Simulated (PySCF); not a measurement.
# C4H8SSe: runs on many settings, part 2 of 2

PySCF 2.14.0. Atoms count from 0.

## 5. Nuclear shieldings: KT2/6-31G

What the job is given:

```
{"job": {"kind": "nmr", "xc": "KT2", "basis": "6-31G", "pop": true, "scf": {"guess": "huckel"}, "grid": 1}, "charge": 0, "multiplicity": 1}
C     -3.294120    -0.211049    -0.546805
C     -1.993798    -0.438005    -0.622868
Se    -0.660333     0.845534    -0.202305
C      0.879234    -0.362514    -0.614972
S      2.488822     0.429767    -0.529380
C      2.552148     0.755456     1.252270
H     -3.689825     0.739440    -0.229948
H     -4.009275    -0.974436    -0.802469
H     -1.586358    -1.387964    -0.941423
H      0.843247    -1.197411     0.086799
H      0.752684    -0.709453    -1.639993
H      3.485652     1.272488     1.446363
H      2.522084    -0.184437     1.796709
H      1.709159     1.387264     1.525854
```

Method: GIAO KT2/6-31G NMR shielding, non-relativistic, gas phase.

Log:

```text
final grid: 54144 points
cycle   1  E = -2964.6363456987  dE =  4.186e+00  |g| = 4.550e+00  |ddm| = 7.138e+00
cycle   2  E = -2946.7078223488  dE =  1.793e+01  |g| = 4.978e+00  |ddm| = 2.798e+01
cycle   3  E = -2936.8723851864  dE =  9.835e+00  |g| = 7.183e+00  |ddm| = 5.880e+01
cycle   4  E = -2966.3497849098  dE = -2.948e+01  |g| = 3.163e+00  |ddm| = 4.997e+01
cycle   5  E = -2971.5159168415  dE = -5.166e+00  |g| = 7.922e-01  |ddm| = 1.228e+01
cycle   6  E = -2971.4836667785  dE =  3.225e-02  |g| = 9.213e-01  |ddm| = 2.810e+00
cycle   7  E = -2971.7342016096  dE = -2.505e-01  |g| = 2.737e-01  |ddm| = 1.384e+00
cycle   8  E = -2971.7490174921  dE = -1.482e-02  |g| = 1.626e-01  |ddm| = 3.531e-01
cycle   9  E = -2971.7553693177  dE = -6.352e-03  |g| = 9.766e-02  |ddm| = 2.474e-01
cycle  10  E = -2971.7577476819  dE = -2.378e-03  |g| = 4.562e-02  |ddm| = 1.695e-01
cycle  11  E = -2971.7583222711  dE = -5.746e-04  |g| = 5.409e-03  |ddm| = 6.675e-02
cycle  12  E = -2971.7583284919  dE = -6.221e-06  |g| = 2.583e-03  |ddm| = 1.407e-02
cycle  13  E = -2971.7583308439  dE = -2.352e-06  |g| = 4.170e-04  |ddm| = 4.977e-03
cycle  14  E = -2971.7583308943  dE = -5.036e-08  |g| = 1.439e-04  |ddm| = 8.348e-04
cycle  15  E = -2971.7583309000  dE = -5.721e-09  |g| = 6.771e-05  |ddm| = 3.336e-04
cycle  16  E = -2971.7583309013  dE = -1.272e-09  |g| = 3.127e-05  |ddm| = 1.637e-04
cycle  17  E = -2971.7583309016  dE = -3.220e-10  |g| = 6.097e-06  |ddm| = 5.728e-05
converged SCF energy = -2971.7583309016

GIAO shielding tensors (ppm)
atom      isotropic    diamagn.    paramagn.     s11        s22        s33       span
  0 C       97.689     255.880    -158.191      7.298    109.583    176.185    168.886
  1 C       75.926     264.159    -188.233     -5.265     84.329    148.714    153.979
  2 Se    1657.912    2994.872   -1336.960   1256.747   1647.705   2069.284    812.537
  3 C      153.210     257.347    -104.138    103.183    170.446    186.000     82.817
  4 S      583.015    1054.606    -471.591    497.696    526.920    724.429    226.733
  5 C      177.721     255.529     -77.807    161.955    172.536    198.673     36.718
  6 H       27.638      31.440      -3.803     24.834     25.629     32.450      7.616
  7 H       27.299      29.422      -2.123     23.717     26.127     32.052      8.335
  8 H       26.775      32.831      -6.056     23.035     25.638     31.652      8.616
  9 H       28.916      33.005      -4.090     21.638     30.223     34.886     13.248
 10 H       29.042      31.949      -2.906     21.902     29.979     35.246     13.343
 11 H       31.011      30.426       0.585     26.119     27.846     39.069     12.950
 12 H       30.929      30.920       0.009     26.760     28.195     37.831     11.071
 13 H       30.296      30.607      -0.310     23.875     31.307     35.707     11.832
```

It took 11 s on 1 thread of AMD EPYC 9R45, shared host; peak memory 0.6 GiB.

This run: δ C1 123.5, C0 101.7, C3 46.2, C5 21.7, H8 6.26, H7 5.74 ppm.

## 6. Nuclear shieldings: HSE06/aug-pcSseg-1

Same as in step 5 but for these lines:

```diff
@@ -1,2 +1,2 @@
-{"job": {"kind": "nmr", "xc": "KT2", "basis": "6-31G", "pop": true, "scf": {"guess": "huckel"}, "grid": 1}, "charge": 0, "multiplicity": 1}
+{"job": {"kind": "nmr", "xc": "HSE06", "basis": "aug-pcSseg-1", "pop": false, "grid": 3, "scf": {"damp": 0.2}}, "charge": 0, "multiplicity": 1}
 C     -3.294120    -0.211049    -0.546805
```

Level: GIAO HSE06/aug-pcSseg-1 NMR shielding, non-relativistic, gas phase.

Log:

```text
damping 0.20 in the first 6 cycles
final grid: 174240 points
cycle   1  E = -2956.0140796578  dE = -5.386e-01  |g| = 7.780e-01  |ddm| = 6.891e+00
cycle   2  E = -2956.0306187374  dE = -1.654e-02  |g| = 3.969e-01  |ddm| = 1.528e+00
cycle   3  E = -2956.0234101065  dE =  7.209e-03  |g| = 3.960e-01  |ddm| = 1.357e+00
cycle   4  E = -2956.0098380273  dE =  1.357e-02  |g| = 4.363e-01  |ddm| = 1.480e+00
cycle   5  E = -2955.9791581075  dE =  3.068e-02  |g| = 5.517e-01  |ddm| = 1.745e+00
cycle   6  E = -2955.8070173512  dE =  1.721e-01  |g| = 9.357e-01  |ddm| = 2.707e+00
cycle   7  E = -2955.2027082840  dE =  6.043e-01  |g| = 1.780e+00  |ddm| = 4.707e+00
cycle   8  E = -2956.0524208246  dE = -8.497e-01  |g| = 1.741e-01  |ddm| = 3.175e+00
cycle   9  E = -2956.0529966205  dE = -5.758e-04  |g| = 1.680e-01  |ddm| = 6.001e-01
cycle  10  E = -2956.0606267769  dE = -7.630e-03  |g| = 1.365e-02  |ddm| = 2.897e-01
cycle  11  E = -2956.0606734874  dE = -4.671e-05  |g| = 4.855e-03  |ddm| = 3.815e-02
cycle  12  E = -2956.0606790960  dE = -5.609e-06  |g| = 2.327e-03  |ddm| = 1.305e-02
cycle  13  E = -2956.0606803768  dE = -1.281e-06  |g| = 4.299e-04  |ddm| = 4.600e-03
cycle  14  E = -2956.0606804063  dE = -2.949e-08  |g| = 1.612e-04  |ddm| = 1.357e-03
cycle  15  E = -2956.0606804235  dE = -1.718e-08  |g| = 2.503e-05  |ddm| = 3.439e-04
cycle  16  E = -2956.0606804237  dE = -1.651e-10  |g| = 7.319e-06  |ddm| = 8.269e-05
converged SCF energy = -2956.0606804237

GIAO shielding tensors (ppm)
atom      isotropic    diamagn.    paramagn.     s11        s22        s33       span
  0 C       65.484     265.654    -200.169    -49.556     82.319    163.689    213.245
  1 C       36.558     257.064    -220.505    -70.214     47.712    132.177    202.390
  2 Se    1439.881    3003.929   -1564.048    926.986   1427.769   1964.887   1037.901
  3 C      136.426     268.175    -131.748     86.217    154.524    168.538     82.322
  4 S      524.786    1058.794    -534.007    418.051    445.593    710.714    292.664
  5 C      164.082     270.172    -106.091    147.930    161.076    183.239     35.308
  6 H       26.167      30.676      -4.509     22.643     24.354     31.504      8.861
  7 H       25.994      24.513       1.480     22.105     24.943     30.933      8.828
  8 H       24.976      28.702      -3.725     21.849     22.202     30.878      9.029
  9 H       27.219      32.591      -5.373     20.126     28.332     33.198     13.072
 10 H       27.585      33.008      -5.423     20.794     28.453     33.509     12.715
 11 H       29.690      26.838       2.852     24.897     26.597     37.575     12.678
 12 H       29.414      31.217      -1.804     24.925     26.719     36.596     11.671
 13 H       28.784      32.407      -3.623     22.072     29.809     34.471     12.399
```

Wall time 61 s (1 thread of AMD EPYC 9R45, shared host); peak memory 1.4 GiB.

Key values: δ C1 150.1, C0 121.2, C3 50.2, C5 22.6, H8 6.69, H7 5.67 ppm.

## 7. Run by run: spin-spin couplings

Couplings (Hz), each a mean over the pairs like the one named, with basis size and wall time:

```
           run  C1–H8  C0–H7  C0–H6  C3–H9  C5–H11  C0–C1  H11–H12  functions   time
mPW1PW91/3-21G  123.8  120.8  117.8  115.0   106.6   62.0    -13.2         87    5 s
     PBE/6-31G  169.9  164.7  160.4  159.5   147.2   82.3    -15.1         92  6.8 s
```

## 8. Side by side: NMR shifts

Shifts (ppm) of some atoms, chosen among heavy atoms and hydrogens apart, means over like atoms, with basis size and wall time:

```
               run     C1     C0    C3    C5    H8    H9   H11  functions  time
    HSE06/pcSseg-1  147.6  120.4  48.8  21.9  6.34  4.07  2.24        173  25 s
         KT2/6-31G  123.5  101.7  46.2  21.7  6.26  4.06  2.29         92  11 s
HSE06/aug-pcSseg-1  150.1  121.2  50.2  22.6  6.69  4.26  2.37        259  61 s
```

## 9. Results

The summary covers parts 1 to 2.

| quantity | value |
| --- | --- |
| largest coupling of the table (mPW1PW91/3-21G) | 1J(C,H) C1–H8, 123.8 Hz |
| 13C shifts against TMS (HSE06/pcSseg-1) | 147.6, 120.4, 48.8, 21.9 ppm |
| 1H shifts against TMS (HSE06/pcSseg-1, means over atoms taken as alike) | 6.34, 5.78, 5.45, 4.07, 2.24 ppm |
| 77Se shifts against Me2Se (HSE06/pcSseg-1) | 305 ppm |
| shieldings of S (HSE06/pcSseg-1) | S4 531.7 ppm |
| potential on the surface of density 0.002 e/bohr³, 1st and 99th percentile | -0.97 V and 1.08 V |
| range of J(C1,H8), mean over like pairs | 123.8 to 169.9 Hz |
| range of the shift of C1 | 123.5 to 150.1 ppm |

**Reading.** Single values in the summary come from the first sound run of each kind (mPW1PW91/3-21G; HSE06/pcSseg-1), which need not be the best level. The basis of mPW1PW91/3-21G has no polarisation functions, so its couplings are far from converged. Couplings across rotatable bonds belong to this one conformer; where others are populated, the observed values are averages. The most deshielded carbon is C1 (alkene CH), at 147.6 ppm: the olefinic region. H8 (hydrogen on an alkene CH) lies farthest downfield among hydrogen, at 6.34 ppm; olefinic region. At HSE06/pcSseg-1, counted by nearest atom on the grid, the HOMO lies on Se2 63 %; C0 17 %, the LUMO on Se2 44 %; C3 18 %. The coupling C1–H8, as a mean over pairs of its kind, runs from 123.8 Hz (mPW1PW91/3-21G) to 169.9 Hz (PBE/6-31G). Among the atoms with a shift in every run: Across the 3 runs the shift of C1 moves most, between 123.5 (KT2/6-31G) and 150.1 ppm (HSE06/aug-pcSseg-1). Spin-orbit coupling is left out, which matters for shieldings and couplings at and beside the heavy atoms. Couplings from bases without tight functions are rough.
